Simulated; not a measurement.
# VS: the cost of one run

Computed with an electronic-structure code (DFT PBE, scalar-relativistic, plane waves, PAW, unless a step's input says otherwise).

**1. Starting point**

It takes space group Pm-3m (No. 221, cubic). Conventional cell: a = 3.371 Å, b = 3.371 Å, c = 3.371 Å, α = 90.00°, β = 90.00°, γ = 90.00°. V (site symmetry m-3m) is surrounded by 8 S at 2.92 Å. S (site symmetry m-3m) is surrounded by 8 V at 2.92 Å.

As a file:

```cif
data_structure
_symmetry_space_group_name_H-M 'P 1'
_symmetry_Int_Tables_number 1
_cell_length_a 3.3710
_cell_length_b 3.3710
_cell_length_c 3.3710
_cell_angle_alpha 90.000
_cell_angle_beta 90.000
_cell_angle_gamma 90.000
_cell_volume 38.31
loop_
_atom_site_label
_atom_site_type_symbol
_atom_site_fract_x
_atom_site_fract_y
_atom_site_fract_z
_atom_site_occupancy
V1 V 0.50000 0.50000 0.50000 1
S1 S 0.00000 0.00000 0.00000 1
```

The cell is invented: species swapped into a database cell of ScAg (Pm-3m, No. 221), with V on the Sc sites and S on the Ag sites. Lengths come from tabulated atomic sizes and are only a guess.

**2. Probe: one point on a coarse mesh**

File input.yaml:

```yaml
crystal:
  lattice:
    - [3.37104471, 0.0, 0.0]
    - [0.0, 3.37104471, 0.0]
    - [0.0, 0.0, 3.37104471]
  atoms:
    - { symbol: V, position: [0.5, 0.5, 0.5], spin: 2.0 }
    - { symbol: S, position: [0.0, 0.0, 0.0] }
basis:
  ecutwfc: 420
kpoints:
  mp_grid: { grid: [6, 6, 6] }
hamiltonian:
  xc: pbe
scf:
  occupations: { method: gaussian, width: 0.1 }
  lower_state_search: "off"
output:
  forces: true
  stress: true
  eigenvalues: true
  populations: true
magnetization:
  spin_polarized: true
```

Started as:

```bash
> dft run input.yaml --threads 1 --pin off --max-ram 2560MiB --backend cpu --events-out ev --progress --plain --runs-dir out
```

What time and memory should one allow on 1 thread of Intel Xeon 6975P-C (Granite Rapids), shared host?

About 1.2 s, with a peak of 0.3 GiB.
